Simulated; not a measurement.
# The pair ClH₃Si···ClH₃Si: a pair, distance and angle

Aim: map the energy of the pair ClH₃Si···ClH₃Si over two coordinates, and find its wells, ridges and stiffness.

The runs use an electronic-structure code; RKS PBE-D4/def2-SVPD.

## Step 1: The starting structure

10 atoms, charge 0, spin multiplicity 1.

Atoms are counted from 1 here; the program's logs count them from 0.

Bond lengths: Si1–Cl2 2.101 Å, Si1–H3 1.497 Å, Si1–H4 1.496 Å, Si1–H5 1.498 Å, Si6–Cl7 2.098 Å, Si6–H8 1.497 Å, Si6–H9 1.498 Å, Si6–H10 1.495 Å. Angles: Cl2–Si1–H3 107.6°, Cl2–Si1–H4 108.1°, Cl2–Si1–H5 107.7°, H3–Si1–H4 111.3°, H3–Si1–H5 110.7°, H4–Si1–H5 111.1°, Cl7–Si6–H8 108.1°, Cl7–Si6–H9 107.5°, Cl7–Si6–H10 108.6°, H8–Si6–H9 110.1°, H8–Si6–H10 111.3°, H9–Si6–H10 111.0°.

As a file:

| atom | x (Å) | y (Å) | z (Å) |
| --- | --- | --- | --- |
| Si1 | -0.0698 | -0.1652 | -2.0894 |
| Cl2 | 1.6187 | 0.7220 | -1.2084 |
| H3 | -0.0568 | 0.1817 | -3.5460 |
| H4 | -1.2872 | 0.3791 | -1.4121 |
| H5 | 0.0395 | -1.6465 | -1.8958 |
| Si6 | 0.0283 | -0.0083 | 2.0611 |
| Cl7 | -1.0294 | 1.7333 | 1.5627 |
| H8 | -0.1993 | -1.0169 | 0.9782 |
| H9 | -0.5227 | -0.5125 | 3.3602 |
| H10 | 1.4785 | 0.3332 | 2.1894 |

This geometry comes from a loose relaxation at PBE in a small basis, which is not shown.

## Step 2: Geometry optimisation

Input file input.yaml:

```yaml
crystal:
  periodic: [false, false, false]
  atoms:
    - { symbol: Si, position_ang: [-0.069813, -0.165185, -2.089399] }
    - { symbol: Cl, position_ang: [1.618746, 0.722005, -1.208361] }
    - { symbol: H, position_ang: [-0.05679, 0.181743, -3.546016] }
    - { symbol: H, position_ang: [-1.287186, 0.379137, -1.412101] }
    - { symbol: H, position_ang: [0.039527, -1.646518, -1.895831] }
    - { symbol: Si, position_ang: [0.028314, -0.008303, 2.061148] }
    - { symbol: Cl, position_ang: [-1.02943, 1.733331, 1.562683] }
    - { symbol: H, position_ang: [-0.199285, -1.016946, 0.978241] }
    - { symbol: H, position_ang: [-0.522668, -0.512509, 3.360202] }
    - { symbol: H, position_ang: [1.478485, 0.333245, 2.189435] }
basis:
  gaussian: { orbitals: def2-SVPD }
hamiltonian:
  xc: pbe
  dispersion: d4
output:
  forces: true
relax:
  f_tol: 0.003
  max_steps: 120
```

On the command line:

```sh
$ dft run input.yaml --threads 1 --pin off --max-ram 2560MiB --backend cpu --events-out ev --progress --plain --runs-dir out
```

Log (excerpt; [...] marks lines left out):

```text
Warning: RAYON_NUM_THREADS=1 ignored (pool sized by the plan → 1); use --threads N
[...]
Functional definition: PBE
[...]
1392 factors; their error is unknown
[...]
mean field -40868.92395065 eV, -1501.9052532347 hartree, gradient 7.8e-6 eV, S^2 0.000000; 0 other end points of the search recorded, 0 dependent functions left out
[...]
reference -40868.92401090 eV, -1501.9052554489 hartree; 34, 34 occupied and 116, 116 virtual orbitals, 1392 factors
relax step   1: F+E_penalty+E_count = -40869.16909119 eV  Δ(F+E_penalty+E_count) = +0.000e0 eV  max|allowed force component| = 1.480e-2 eV/Å  Δτ_max = 0.0000 Å  (25 SCF iters, accepted)
[...]
relax step   2: F+E_penalty+E_count = -40869.16911525 eV  Δ(F+E_penalty+E_count) = -2.406e-5 eV  max|allowed force component| = 2.947e-3 eV/Å  Δτ_max = 0.0050 Å  (22 SCF iters, accepted)
1392 factors; their error is unknown
[...]
mean field -40868.92457309 eV, -1501.9052761089 hartree, gradient 6.7e-6 eV, S^2 0.000000; 1 other end points of the search recorded, 0 dependent functions left out
[...]
reference -40868.92463336 eV, -1501.9052783239 hartree; 34, 34 occupied and 116, 116 virtual orbitals, 1392 factors
Total energy: -40869.16917553 eV, -1501.9142650828 hartree
Atom 0 at    -0.069386    -0.165474    -2.094379 Å, force     0.002031     0.000319     0.000490 eV/Å
Atom 1 at     1.618999     0.720820    -1.212405 Å, force     0.000625    -0.000616     0.000641 eV/Å
Atom 2 at    -0.057086     0.181993    -3.550707 Å, force     0.000517    -0.000891     0.000923 eV/Å
Atom 3 at    -1.286412     0.379463    -1.416420 Å, force    -0.001797     0.001196     0.000197 eV/Å
Atom 4 at     0.039591    -1.646571    -1.898800 Å, force    -0.001286     0.000141    -0.001048 eV/Å
Atom 5 at     0.028842    -0.008217     2.065745 Å, force    -0.000795     0.001002     0.001397 eV/Å
Atom 6 at    -1.030771     1.732180     1.566770 Å, force    -0.001264     0.001773    -0.000326 eV/Å
Atom 7 at    -0.200497    -1.015940     0.981567 Å, force     0.000969    -0.002947    -0.001286 eV/Å
Atom 8 at    -0.522187    -0.511934     3.364835 Å, force     0.001854    -0.000458    -0.000000 eV/Å
Atom 9 at     1.478806     0.333679     2.193793 Å, force    -0.000855     0.000481    -0.000987 eV/Å
Dipole moment:    -0.079627    -0.358808    -0.076603 e Å
```

Run time: 18 s. Hardware: 1 thread of Arm Neoverse V1, shared host; peak memory 0.2 GiB.

Energy and force along the way:

| step | energy from step 1 (eV) | largest force component (eV/Å) |
| --- | --- | --- |
| 1 | 0.0000 | 0.0148 |
| 2 | 0.0000 | 0.0029 |

Bonds that changed most:

| bond | before (Å) | after (Å) | change (Å) |
| --- | --- | --- | --- |
| Si6–H8 | 1.497 | 1.498 | +0.001 |
| Si1–H4 | 1.496 | 1.496 | +0.000 |
| Si1–H3 | 1.497 | 1.497 | -0.000 |
| Si6–H10 | 1.495 | 1.495 | -0.000 |
| Si1–Cl2 | 2.101 | 2.101 | -0.000 |
| Si6–H9 | 1.498 | 1.498 | -0.000 |
| Si6–Cl7 | 2.098 | 2.098 | +0.000 |
| Si1–H5 | 1.498 | 1.498 | +0.000 |

## Step 3: The part SiH3Cl alone

Input file input.yaml:

```yaml
crystal:
  periodic: [false, false, false]
  atoms:
    - { symbol: Si, position_ang: [0.028842, -0.008217, 2.065745] }
    - { symbol: Cl, position_ang: [-1.030771, 1.73218, 1.56677] }
    - { symbol: H, position_ang: [-0.200497, -1.01594, 0.981567] }
    - { symbol: H, position_ang: [-0.522187, -0.511934, 3.364835] }
    - { symbol: H, position_ang: [1.478806, 0.333679, 2.193793] }
basis:
  gaussian: { orbitals: def2-SVPD }
hamiltonian:
  xc: pbe
  dispersion: d4
output:
  forces: true
```

On the command line:

```sh
$ dft run input.yaml --threads 1 --pin off --max-ram 2560MiB --backend cpu --events-out ev --progress --plain --runs-dir out
```

Log (excerpt; [...] marks lines left out):

```text
Warning: RAYON_NUM_THREADS=1 ignored (pool sized by the plan → 1); use --threads N
[...]
[... 1 set-up line as earlier in the session ...]
[...]
696 factors; their error is unknown
[...]
mean field -20434.43832474 eV, -750.9517574744 hartree, gradient 8.6e-5 eV, S^2 0.000000; 0 other end points of the search recorded, 0 dependent functions left out
[...]
reference -20434.43836748 eV, -750.9517590449 hartree; 17, 17 occupied and 58, 58 virtual orbitals, 696 factors
Total energy: -20434.51298315 eV, -750.9545011204 hartree
Atom 0 at     0.028842    -0.008217     2.065745 Å, force    -0.120941    -0.054449     0.035449 eV/Å
Atom 1 at    -1.030771     1.732180     1.566770 Å, force     0.027041     0.013806    -0.013718 eV/Å
Atom 2 at    -0.200497    -1.015940     0.981567 Å, force     0.032169     0.017170    -0.010724 eV/Å
Atom 3 at    -0.522187    -0.511934     3.364835 Å, force     0.034793     0.004566     0.000378 eV/Å
Atom 4 at     1.478806     0.333679     2.193793 Å, force     0.026939     0.018907    -0.011386 eV/Å
Dipole moment:     0.164316    -0.257694     0.072618 e Å
```

It took 1.3 s on 1 thread of Arm Neoverse V1, shared host; peak memory 0.093 GiB.

## Step 4: Reference: SiH₃Cl by itself

Input file input.yaml:

```yaml
crystal:
  periodic: [false, false, false]
  atoms:
    - { symbol: Si, position_ang: [-0.069386, -0.165474, -2.094379] }
    - { symbol: Cl, position_ang: [1.618999, 0.72082, -1.212405] }
    - { symbol: H, position_ang: [-0.057086, 0.181993, -3.550707] }
    - { symbol: H, position_ang: [-1.286412, 0.379463, -1.41642] }
    - { symbol: H, position_ang: [0.039591, -1.646571, -1.8988] }
basis:
  gaussian: { orbitals: def2-SVPD }
hamiltonian:
  xc: pbe
  dispersion: d4
output:
  forces: true
```

On the command line:

```sh
$ dft run input.yaml --threads 1 --pin off --max-ram 2560MiB --backend cpu --events-out ev --progress --plain --runs-dir out
```

Log (excerpt; [...] marks lines left out):

```text
Warning: RAYON_NUM_THREADS=1 ignored (pool sized by the plan → 1); use --threads N
[...]
[... 1 set-up line as earlier in the session ...]
[...]
696 factors; their error is unknown
[...]
mean field -20434.43884025 eV, -750.9517764192 hartree, gradient 4.1e-5 eV, S^2 0.000000; 0 other end points of the search recorded, 0 dependent functions left out
[...]
reference -20434.43888297 eV, -750.9517779892 hartree; 17, 17 occupied and 58, 58 virtual orbitals, 696 factors
Total energy: -20434.51349341 eV, -750.9545198722 hartree
Atom 0 at    -0.069386    -0.165474    -2.094379 Å, force     0.102447    -0.005391     0.010602 eV/Å
Atom 1 at     1.618999     0.720820    -1.212405 Å, force    -0.037100    -0.009946    -0.009592 eV/Å
Atom 2 at    -0.057086     0.181993    -3.550707 Å, force    -0.023543    -0.000041     0.001801 eV/Å
Atom 3 at    -1.286412     0.379463    -1.416420 Å, force    -0.020992     0.004947     0.000195 eV/Å
Atom 4 at     0.039591    -1.646571    -1.898800 Å, force    -0.020812     0.010432    -0.003006 eV/Å
Dipole moment:    -0.259468    -0.133795    -0.133729 e Å
```

It took 1.4 s on 1 thread of Arm Neoverse V1, shared host; peak memory 0.093 GiB.

## Step 5: The grid

First coordinate, distance Si6···Cl2: 9 values from 3.121 to 4.521 Å. Second coordinate, turn of Si1, Cl2, H3, H4, H5 about Si6: 9 values from −120 to 120 °.

Nothing else is relaxed (both partners rigid). Energies count from the two partners far apart, frozen as in the relaxed pair, each in its own basis (no counterpoise correction). Points are written as (first, second).

Below, 2 of the grid's runs; all are launched alike.

## Step 6: Point (3.121 Å, −60°)

Input file input.yaml:

```yaml
crystal:
  periodic: [false, false, false]
  atoms:
    - { symbol: Si, position_ang: [0.791454, -2.755636, -0.233416] }
    - { symbol: Cl, position_ang: [2.273848, -1.87898, 0.969919] }
    - { symbol: H, position_ang: [1.480386, -3.587551, -1.270271] }
    - { symbol: H, position_ang: [-0.006, -1.656592, -0.861034] }
    - { symbol: H, position_ang: [-0.06667, -3.608118, 0.650141] }
    - { symbol: Si, position_ang: [0.028842, -0.008217, 2.065745] }
    - { symbol: Cl, position_ang: [-1.030771, 1.73218, 1.56677] }
    - { symbol: H, position_ang: [-0.200497, -1.01594, 0.981567] }
    - { symbol: H, position_ang: [-0.522187, -0.511934, 3.364835] }
    - { symbol: H, position_ang: [1.478806, 0.333679, 2.193793] }
basis:
  gaussian: { orbitals: def2-SVPD }
hamiltonian:
  xc: pbe
  dispersion: d4
output:
  forces: true
```

On the command line:

```sh
$ dft run input.yaml --threads 1 --pin off --max-ram 2560MiB --backend cpu --events-out ev --progress --plain --runs-dir out
```

Log (excerpt; [...] marks lines left out):

```text
Warning: RAYON_NUM_THREADS=1 ignored (pool sized by the plan → 1); use --threads N
[...]
[... 1 set-up line as earlier in the session ...]
[...]
1392 factors; their error is unknown
[...]
mean field -40868.59759776 eV, -1501.8932599874 hartree, gradient 1.7e-5 eV, S^2 0.000000; 0 other end points of the search recorded, 0 dependent functions left out
[...]
reference -40868.59765810 eV, -1501.8932622049 hartree; 34, 34 occupied and 116, 116 virtual orbitals, 1392 factors
Total energy: -40868.84821170 eV, -1501.9024698797 hartree
Atom 0 at     0.791454    -2.755636    -0.233416 Å, force     0.017318    -0.189283    -0.188535 eV/Å
Atom 1 at     2.273848    -1.878980     0.969919 Å, force     0.495180    -0.471410    -0.177941 eV/Å
Atom 2 at     1.480386    -3.587551    -1.270271 Å, force     0.043027    -0.014183     0.010810 eV/Å
Atom 3 at    -0.006000    -1.656592    -0.861034 Å, force     0.054788    -0.105992    -0.166225 eV/Å
Atom 4 at    -0.066670    -3.608118     0.650141 Å, force    -0.006501     0.036201     0.002100 eV/Å
Atom 5 at     0.028842    -0.008217     2.065745 Å, force    -0.016437     0.109092     0.242295 eV/Å
Atom 6 at    -1.030771     1.732180     1.566770 Å, force    -0.065987     0.062318    -0.029228 eV/Å
Atom 7 at    -0.200497    -1.015940     0.981567 Å, force    -0.344540     0.382163     0.236662 eV/Å
Atom 8 at    -0.522187    -0.511934     3.364835 Å, force     0.003416    -0.036862     0.022797 eV/Å
Atom 9 at     1.478806     0.333679     2.193793 Å, force    -0.180263     0.227957     0.047264 eV/Å
Dipole moment:    -0.002762    -0.425470    -0.140782 e Å
```

Wall time 6.2 s (1 thread of Arm Neoverse V1, shared host); peak memory 0.19 GiB.

Energy on the map's scale: 0.18 eV.

## Step 7: The run at (3.652 Å, 0°)

Input file input.yaml:

```yaml
crystal:
  periodic: [false, false, false]
  atoms:
    - { symbol: Si, position_ang: [-0.096643, -0.17797, -2.038187] }
    - { symbol: Cl, position_ang: [1.591742, 0.708323, -1.156214] }
    - { symbol: H, position_ang: [-0.084343, 0.169496, -3.494516] }
    - { symbol: H, position_ang: [-1.313669, 0.366967, -1.360229] }
    - { symbol: H, position_ang: [0.012334, -1.659067, -1.842608] }
    - { symbol: Si, position_ang: [0.028842, -0.008217, 2.065745] }
    - { symbol: Cl, position_ang: [-1.030771, 1.73218, 1.56677] }
    - { symbol: H, position_ang: [-0.200497, -1.01594, 0.981567] }
    - { symbol: H, position_ang: [-0.522187, -0.511934, 3.364835] }
    - { symbol: H, position_ang: [1.478806, 0.333679, 2.193793] }
basis:
  gaussian: { orbitals: def2-SVPD }
hamiltonian:
  xc: pbe
  dispersion: d4
output:
  forces: true
```

On the command line:

```sh
$ dft run input.yaml --threads 1 --pin off --max-ram 2560MiB --backend cpu --events-out ev --progress --plain --runs-dir out
```

Log (excerpt; [...] marks lines left out):

```text
Warning: RAYON_NUM_THREADS=1 ignored (pool sized by the plan → 1); use --threads N
[...]
[... 1 set-up line as earlier in the session ...]
[...]
1392 factors; their error is unknown
[...]
mean field -40868.91952869 eV, -1501.9050907309 hartree, gradient 9.2e-6 eV, S^2 0.000000; 0 other end points of the search recorded, 0 dependent functions left out
[...]
reference -40868.91958881 eV, -1501.9050929402 hartree; 34, 34 occupied and 116, 116 virtual orbitals, 1392 factors
Total energy: -40869.16843200 eV, -1501.9142377586 hartree
Atom 0 at    -0.096643    -0.177970    -2.038187 Å, force    -0.003756    -0.002585    -0.006518 eV/Å
Atom 1 at     1.591742     0.708323    -1.156214 Å, force     0.009029     0.004142    -0.013814 eV/Å
Atom 2 at    -0.084343     0.169496    -3.494516 Å, force     0.002429    -0.000265     0.001085 eV/Å
Atom 3 at    -1.313669     0.366967    -1.360229 Å, force    -0.000679     0.001028    -0.002482 eV/Å
Atom 4 at     0.012334    -1.659067    -1.842608 Å, force     0.000357     0.000001    -0.002788 eV/Å
Atom 5 at     0.028842    -0.008217     2.065745 Å, force     0.005805     0.003119     0.005585 eV/Å
Atom 6 at    -1.030771     1.732180     1.566770 Å, force    -0.004930     0.002978     0.007244 eV/Å
Atom 7 at    -0.200497    -1.015940     0.981567 Å, force    -0.003741    -0.006960     0.007266 eV/Å
Atom 8 at    -0.522187    -0.511934     3.364835 Å, force    -0.001073     0.000264     0.000560 eV/Å
Atom 9 at     1.478806     0.333679     2.193793 Å, force    -0.003440    -0.001721     0.003862 eV/Å
Dipole moment:    -0.078348    -0.357641    -0.078388 e Å
```

Run time: 6 s. Hardware: 1 thread of Arm Neoverse V1, shared host; peak memory 0.19 GiB.

Energy on the map's scale: −0.14 eV.

## Step 8: All points together

77 points were computed, and 4 have no value (skipped by design, atoms too close, or no result). Energies in eV, from the two partners far apart, frozen as in the relaxed pair, each in its own basis (no counterpoise correction):

```
turn of Si1, Cl2, H3, H4, H5 about Si6 (°) ↓, distance Si6···Cl2 (Å) →  3.121  3.197  3.322  3.476  3.652  3.846  4.057  4.282  4.521
                                                                   120   5.52   4.64   3.42   2.29   1.39   0.75   0.34   0.12   0.00
                                                                    90      –      –      –  20.33  12.80   7.52   4.07   1.98   0.83
                                                                    60      –  21.36  16.67  11.84   7.66   4.56   2.46   1.19   0.48
                                                                    30   1.70   1.39   0.99   0.62   0.33   0.14   0.02  −0.04  −0.07
                                                                     0  −0.01  −0.05  −0.10  −0.13  −0.14  −0.14  −0.13  −0.11  −0.09
                                                                   −30   0.17   0.10   0.01  −0.05  −0.09  −0.11  −0.11  −0.10  −0.08
                                                                   −60   0.18   0.11   0.02  −0.04  −0.08  −0.10  −0.10  −0.09  −0.08
                                                                   −90  −0.04  −0.07  −0.11  −0.13  −0.13  −0.13  −0.11  −0.09  −0.08
                                                                  −120   0.06   0.01  −0.05  −0.09  −0.11  −0.11  −0.10  −0.09  −0.07
```

On the same grid, largest force on an atom (eV/Å):

```tsv
turn of Si1, Cl2, H3, H4, H5 about Si6 (°) ↓, distance Si6···Cl2 (Å) →	3.121	3.197	3.322	3.476	3.652	3.846	4.057	4.282	4.521
120	15.3	13.2	10.2	7.3	4.7	2.8	1.6	0.8	0.4
90	–	–	–	55.4	33.8	20.6	12.0	6.5	3.2
60	–	51.2	36.1	29.0	19.6	12.4	7.2	3.8	1.8
30	5.5	4.7	3.5	2.4	1.6	0.9	0.5	0.2	0.1
0	0.5	0.4	0.2	0.1	0.0	0.0	0.0	0.1	0.1
−30	0.9	0.7	0.4	0.2	0.1	0.1	0.1	0.1	0.1
−60	0.7	0.5	0.3	0.2	0.1	0.1	0.1	0.1	0.1
−90	0.3	0.3	0.2	0.2	0.2	0.1	0.1	0.1	0.1
−120	0.6	0.5	0.3	0.2	0.2	0.2	0.2	0.2	0.2
```

On the same grid, dipole moment (D):

```
turn of Si1, Cl2, H3, H4, H5 about Si6 (°) ↓, distance Si6···Cl2 (Å) →  3.121  3.197  3.322  3.476  3.652  3.846  4.057  4.282  4.521
                                                                   120   1.87   1.88   1.90   1.92   1.96   2.00   2.05   2.09   2.13
                                                                    90      –      –      –   2.35   3.38   2.52   1.67   1.54   1.73
                                                                    60      –   2.49   1.57   2.15   1.59   1.42   1.56   1.75   1.89
                                                                    30   1.67   1.69   1.71   1.74   1.78   1.81   1.85   1.88   1.91
                                                                     0   1.76   1.77   1.77   1.78   1.80   1.81   1.83   1.84   1.86
                                                                   −30   1.89   1.89   1.89   1.89   1.89   1.89   1.90   1.90   1.90
                                                                   −60   2.15   2.13   2.10   2.08   2.05   2.03   2.02   2.01   2.00
                                                                   −90   2.55   2.50   2.43   2.36   2.30   2.24   2.21   2.18   2.15
                                                                  −120   2.66   2.60   2.52   2.45   2.38   2.33   2.29   2.26   2.24
```

## Step 9: Summary of results

| quantity | value |
| --- | --- |
| lowest point | (3.652 Å, 0°), −0.14 eV |
| highest computed point (blank points may lie higher) | (3.197 Å, 60°), 21.50 eV above the lowest |
| largest force on an atom (eV/Å) | 0.0 at (3.652 Å, 0°) to 55.4 at (3.476 Å, 90°); 0.0 at the lowest point |
| dipole moment (D) | 1.42 at (3.846 Å, 60°) to 3.38 at (3.652 Å, 90°); 1.80 at the lowest point |
| time for the whole task | 13 min on 1 thread, shared host |

What this shows: The lowest computed point is at (3.652 Å, 0°), −0.14 eV from the two partners far apart, frozen as in the relaxed pair, each in its own basis (no counterpoise correction). The grid is coarse, so the true minimum lies between grid points and may sit elsewhere than the lowest one. The highest computed point, (3.197 Å, 60°), lies 21.50 eV above the lowest. Between some neighbouring points the energy changes steeply; a change of electronic state there was not ruled out. Without a counterpoise correction the wells come out somewhat too deep.
